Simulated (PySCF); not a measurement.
# C3H10AsB: a tour of settings, part 2 of 2

PySCF 2.14.0. Atoms count from 0. Earlier steps stand in the parts before.

## 4. Shielding tensors: wB97X-D/6-31G*

The job: settings as JSON, then the geometry in Å.

```
{"job": {"kind": "nmr", "xc": "wB97X-D", "basis": "6-31G*", "pop": true, "scf": {"aux": "def2-universal-jkfit"}}, "charge": 0, "multiplicity": 1}
C     -2.322910     0.211054    -0.172616
C     -1.157172    -0.254394     0.692997
C      0.196950     0.148187     0.100941
B      1.481313    -0.332564     0.869969
As     3.248936     0.548087     0.562114
H     -3.272060    -0.083529     0.269929
H     -2.259033    -0.224957    -1.168095
H     -2.315345     1.294867    -0.273213
H     -1.255414     0.177649     1.691801
H     -1.196176    -1.340742     0.800231
H      0.259901    -0.269175    -0.914061
H      0.207604     1.235746    -0.047646
H      1.387483    -1.180629     1.678141
H      3.958206    -0.736397     0.249068
H      3.033303     0.814786    -0.901060
```

Level: GIAO wB97X-D/6-31G* NMR shielding, non-relativistic, gas phase.

Log:

```text
final grid: 111632 points
cycle   1  E = -2380.7459664761  dE = -3.835e-01  |g| = 3.048e-01  |ddm| = 3.177e+00
cycle   2  E = -2380.7637177227  dE = -1.775e-02  |g| = 1.956e-01  |ddm| = 4.269e-01
cycle   3  E = -2380.7721962851  dE = -8.479e-03  |g| = 2.888e-02  |ddm| = 1.689e-01
cycle   4  E = -2380.7724855502  dE = -2.893e-04  |g| = 8.364e-03  |ddm| = 5.352e-02
cycle   5  E = -2380.7725126242  dE = -2.707e-05  |g| = 2.585e-03  |ddm| = 1.527e-02
cycle   6  E = -2380.7725146731  dE = -2.049e-06  |g| = 8.121e-04  |ddm| = 3.946e-03
cycle   7  E = -2380.7725149954  dE = -3.224e-07  |g| = 1.619e-04  |ddm| = 2.131e-03
cycle   8  E = -2380.7725150191  dE = -2.368e-08  |g| = 5.691e-05  |ddm| = 5.268e-04
cycle   9  E = -2380.7725150221  dE = -3.036e-09  |g| = 2.209e-05  |ddm| = 2.030e-04
cycle  10  E = -2380.7725150225  dE = -3.347e-10  |g| = 9.048e-06  |ddm| = 5.155e-05
converged SCF energy = -2380.7725150225

GIAO shielding tensors (ppm)
atom      isotropic    diamagn.    paramagn.     s11        s22        s33       span
  0 C      178.433     246.993     -68.560    166.233    173.964    195.100     28.867
  1 C      173.138     242.815     -69.678    158.395    176.951    184.067     25.671
  2 C      158.728     247.130     -88.402    129.094    162.094    184.997     55.903
  3 B       16.261     194.411    -178.150    -74.979     -6.292    130.053    205.032
  4 As    1924.162    2879.012    -954.849   1844.021   1862.855   2065.610    221.589
  5 H       31.261      29.183       2.078     26.725     28.936     38.121     11.397
  6 H       31.512      30.249       1.264     28.066     29.842     36.629      8.563
  7 H       31.526      30.153       1.372     27.759     30.098     36.721      8.962
  8 H       30.708      30.643       0.065     26.045     30.329     35.749      9.704
  9 H       30.494      30.876      -0.383     25.694     29.818     35.969     10.275
 10 H       30.888      31.894      -1.007     25.515     32.273     34.874      9.359
 11 H       30.108      32.188      -2.080     25.100     30.197     35.027      9.927
 12 H       22.717      30.645      -7.928     14.174     26.179     27.798     13.624
 13 H       29.644      28.905       0.739     22.726     24.537     41.668     18.942
 14 H       29.664      30.720      -1.056     22.203     26.302     40.488     18.285
```

It took 38 s on 1 thread of Intel Xeon at 2.50GHz, shared host; peak memory 0.6 GiB.

Key values: σ C2 158.7, C1 173.1, C0 178.4, B3 16.3, H12 22.72, H13 29.65 ppm (means over like atoms).

## 5. Ultraviolet spectrum: PBE0/def2-SVPD in chloroform

Same as in step 4 but for these lines:

```diff
@@ -1,2 +1,2 @@
-{"job": {"kind": "nmr", "xc": "wB97X-D", "basis": "6-31G*", "pop": true, "scf": {"aux": "def2-universal-jkfit"}}, "charge": 0, "multiplicity": 1}
+{"job": {"kind": "uv", "xc": "PBE0", "basis": "def2-SVPD", "solvent": "chloroform", "nstates": 25, "ntriplets": 5, "tda": false}, "charge": 0, "multiplicity": 1}
 C     -2.322910     0.211054    -0.172616
```

Method: TDDFT PBE0/def2-SVPD, vertical, IEF-PCM chloroform (non-equilibrium linear response), core orbitals frozen in the response.

Log:

```text
coarse grid: 52776 points
cycle   1  E = -2380.1812086074  dE = -5.681e-01  |g| = 3.761e-01  |ddm| = 4.943e+00
cycle   2  E = -2380.1783930908  dE =  2.816e-03  |g| = 3.899e-01  |ddm| = 1.092e+00
cycle   3  E = -2380.2175222780  dE = -3.913e-02  |g| = 3.551e-02  |ddm| = 4.835e-01
cycle   4  E = -2380.2178540601  dE = -3.318e-04  |g| = 1.056e-02  |ddm| = 8.096e-02
cycle   5  E = -2380.2178824208  dE = -2.836e-05  |g| = 4.338e-03  |ddm| = 2.315e-02
cycle   6  E = -2380.2178866556  dE = -4.235e-06  |g| = 3.401e-04  |ddm| = 6.044e-03
final grid: 111632 points
cycle   7  E = -2380.2179337667  dE = -7.854e-08  |g| = 2.983e-04  |ddm| = 8.210e-03
cycle   8  E = -2380.2179337666  dE =  1.528e-10  |g| = 3.135e-04  |ddm| = 1.009e-03
cycle   9  E = -2380.2179337932  dE = -2.665e-08  |g| = 2.219e-05  |ddm| = 4.796e-04
cycle  10  E = -2380.2179337934  dE = -1.451e-10  |g| = 5.022e-06  |ddm| = 5.041e-05
converged SCF energy = -2380.2179337934

Static polarisability (au): isotropic 108.139, principal 91.771 100.212 132.435

Singlet excitations
state   eV       nm        f      main configurations
  1   4.5101    274.9   0.06006   H->L 0.94
  2   5.7055    217.3   0.00060   H-2->L 0.70, H-1->L 0.27
  3   5.9828    207.2   0.08356   H-1->L 0.67, H-2->L 0.25
  4   6.4305    192.8   0.05147   H->L+1 0.82, H->L+2 0.12
  5   6.6190    187.3   0.08875   H->L+2 0.86, H->L+1 0.12
  6   6.8019    182.3   0.00819   H-3->L 0.91
  7   6.9128    179.4   0.00341   H-4->L 0.90
  8   7.4275    166.9   0.17028   H->L+3 0.64, H->L+4 0.23
  9   7.5685    163.8   0.05930   H-5->L 0.52, H->L+4 0.17, H->L+3 0.12
 10   7.6180    162.8   0.22362   H-5->L 0.41, H->L+4 0.28, H->L+3 0.13
 11   7.8720    157.5   0.04564   H->L+5 0.65, H->L+4 0.27
 12   8.0256    154.5   0.07235   H-1->L+1 0.71, H-2->L+1 0.12
 13   8.0683    153.7   0.00998   H-2->L+1 0.78, H-1->L+1 0.10
 14   8.1355    152.4   0.01629   H-6->L 0.82, H-1->L+1 0.09
 15   8.3246    148.9   0.06887   H-1->L+2 0.62, H->L+6 0.16
 16   8.3590    148.3   0.01111   H->L+6 0.66, H-1->L+2 0.18
 17   8.4260    147.1   0.07202   H-7->L 0.87
 18   8.4948    146.0   0.10429   H-2->L+2 0.85
 19   8.6581    143.2   0.02300   H-3->L+1 0.69, H-3->L+3 0.09, H-1->L+3 0.09
 20   8.6652    143.1   0.02191   H->L+7 0.93
 21   8.8143    140.7   0.00627   H-1->L+3 0.49, H-2->L+3 0.20, H->L+9 0.11
 22   8.8793    139.6   0.00223   H-4->L+1 0.31, H-1->L+3 0.24, H-2->L+3 0.17
 23   8.9226    139.0   0.03029   H->L+9 0.54, H-2->L+3 0.12
 24   9.0471    137.0   0.04688   H->L+8 0.69
 25   9.0710    136.7   0.18234   H-4->L+1 0.45, H-2->L+3 0.30

Triplet excitations (Tamm-Dancoff, eV): 3.7541 5.1018 5.3930 5.7690 6.0933
```

Wall time 1.7 min (1 thread of Intel Xeon at 2.50GHz, shared host); peak memory 1 GiB.

This run: HOMO -7.19 eV, LUMO -1.32 eV; lowest singlet 4.51 eV.

## 6. Ultraviolet spectrum: HF/3-21G

Same as in step 5 but for these lines:

```diff
@@ -1,2 +1,2 @@
-{"job": {"kind": "uv", "xc": "PBE0", "basis": "def2-SVPD", "solvent": "chloroform", "nstates": 25, "ntriplets": 5, "tda": false}, "charge": 0, "multiplicity": 1}
+{"job": {"kind": "uv", "xc": "HF", "basis": "3-21G", "nstates": 6, "ntriplets": 5, "tda": false, "scf": {"aux": "cc-pvdz-ri", "max_cycle": 94}}, "charge": 0, "multiplicity": 1}
 C     -2.322910     0.211054    -0.172616
```

Level: TDDFT HF/3-21G, vertical, gas phase, core orbitals frozen in the response.

Log:

```text
final grid: 111632 points
cycle   1  E = -2366.6587511081  dE = -1.522e+00  |g| = 3.384e-01  |ddm| = 3.252e+00
cycle   2  E = -2366.7068567773  dE = -4.811e-02  |g| = 9.309e-02  |ddm| = 6.013e-01
cycle   3  E = -2366.7105343568  dE = -3.678e-03  |g| = 2.843e-02  |ddm| = 2.058e-01
cycle   4  E = -2366.7109337285  dE = -3.994e-04  |g| = 5.673e-03  |ddm| = 6.471e-02
cycle   5  E = -2366.7109567578  dE = -2.303e-05  |g| = 1.876e-03  |ddm| = 1.602e-02
cycle   6  E = -2366.7109601143  dE = -3.356e-06  |g| = 5.090e-04  |ddm| = 6.270e-03
cycle   7  E = -2366.7109604531  dE = -3.387e-07  |g| = 1.354e-04  |ddm| = 2.312e-03
cycle   8  E = -2366.7109604758  dE = -2.267e-08  |g| = 4.161e-05  |ddm| = 5.849e-04
cycle   9  E = -2366.7109604783  dE = -2.531e-09  |g| = 1.624e-05  |ddm| = 1.620e-04
cycle  10  E = -2366.7109604787  dE = -4.225e-10  |g| = 5.889e-06  |ddm| = 6.251e-05
converged SCF energy = -2366.7109604787

Static polarisability (au): isotropic 65.870, principal 52.589 61.570 83.451

Singlet excitations
state   eV       nm        f      main configurations
  1   5.4111    229.1   0.04292   H->L 0.73, H-1->L 0.20
  2   6.8522    180.9   0.00032   H-2->L 0.78
  3   7.5141    165.0   0.05949   H->L+1 0.96
  4   7.7073    160.9   0.08452   H-1->L 0.72, H->L 0.22
  5   8.8789    139.6   0.26224   H->L+2 0.92
  6   9.8211    126.2   0.00250   H-4->L 0.66, H-1->L+1 0.12

Triplet excitations (Tamm-Dancoff, eV): 4.5836 6.0678 6.1528 6.6049 7.5076
```

Wall time 2.3 s (1 thread of Intel Xeon at 2.50GHz, shared host).

It converged, yet the result is unsound: the fitting basis cc-pvdz-ri is not made for Coulomb and exchange fitting here. Its HOMO lies at -9.50 eV, against -7.24 eV in step 3 (PBE0/def2-SVPD), a different level, so the two don't compare directly.

## 7. Side by side: NMR shifts

Shifts (ppm) of some atoms, chosen among heavy atoms and hydrogens apart, means over like atoms, with basis size and wall time:

| run | C2 | C1 | C0 | H12 | H13 | H10 | H8 | functions | time |
| --- | --- | --- | --- | --- | --- | --- | --- | --- | --- |
| PBE0/pcSseg-1 | 43.9 | 26.7 | 19.8 | 9.81 | 2.95 | 1.93 | 1.67 | 159 | 66 s |
| wB97X-D/6-31G* | 38.1 | 23.7 | 18.4 | 9.80 | 2.86 | 2.02 | 1.92 | 108 | 38 s |

## 8. Comparing the runs: electronic excitations

Excitations and ground-state properties, with basis size and wall time:

| run | lowest singlet (eV) | brightest (eV) | f | gap (eV) | α (Å³) | μ (D) | functions | time |
| --- | --- | --- | --- | --- | --- | --- | --- | --- |
| PBE0/def2-SVPD | 4.49 | 6.01 | 0.059 | 5.79 | 12.73 | 1.02 | 198 | 75 s |
| PBE0/def2-SVPD in chloroform | 4.51 | 7.62 | 0.224 | 5.86 | 16.02 | 1.27 | 198 | 1.7 min |

## 9. What came out

What follows sums up all 2 parts.

| quantity | value |
| --- | --- |
| ¹³C shifts against TMS (PBE0/pcSseg-1) | 43.9, 26.7, 19.8 ppm |
| ¹H shifts against TMS (PBE0/pcSseg-1, means over atoms taken as alike) | 9.81, 2.95, 1.93, 1.67, 1.08 ppm |
| ¹¹B shifts against BF3·OEt2 (PBE0/pcSseg-1) | 109.5 ppm |
| ⁷⁵As shifts against AsH3 (PBE0/pcSseg-1) | 202 ppm |
| surface potential, least and greatest | -0.66 V and 1.06 V |
| lowest singlet (PBE0/def2-SVPD) | 4.49 eV (276 nm), f = 0.044 |
| brightest single state of those computed | state 3, 6.01 eV, f = 0.059 |
| lowest triplet | 3.68 eV |
| range of the shift of C2 | 38.1 to 43.9 ppm |
| range of the lowest singlet | 4.49 to 4.51 eV |
| property runs in this session | 5, of which 0 failed and 1 gave unsound results |

What this shows: Single values in the summary come from the first run of each kind that ended normally (PBE0/pcSseg-1; PBE0/def2-SVPD), which need not be the best level. At PBE0/pcSseg-1: The largest span, 333 ppm, is at As4, where the paramagnetic term is -1092 ppm. At PBE0/pcSseg-1, counted by nearest atom on the grid, the HOMO lies on As4 55 %; B3 17 %, the LUMO on B3 55 %; H12 14 %. The lowest singlet, at 4.49 eV, is HOMO→LUMO 0.93 and is weak; of the 6 states computed, the strongest absorption comes from state 3 at 6.01 eV. The lowest triplet lies 0.80 eV below the lowest singlet (triplets in Tamm-Dancoff, singlets in full TDDFT). Among the atoms with a shift in every run: In ppm, C2 moves most: its shift spreads over 5.8 ppm, from 38.1 (wB97X-D/6-31G*) to 43.9 (PBE0/pcSseg-1). The lowest singlet runs from 4.49 eV (PBE0/def2-SVPD) to 4.51 eV (PBE0/def2-SVPD in chloroform), while the orbital gap spans 5.79 to 5.86 eV. The lowest state need not be the same one in every run. The runs solved for a few states only, so the brightest column depends on that window. Spin-orbit coupling is left out, which matters for shieldings and couplings at and beside the heavy atoms.
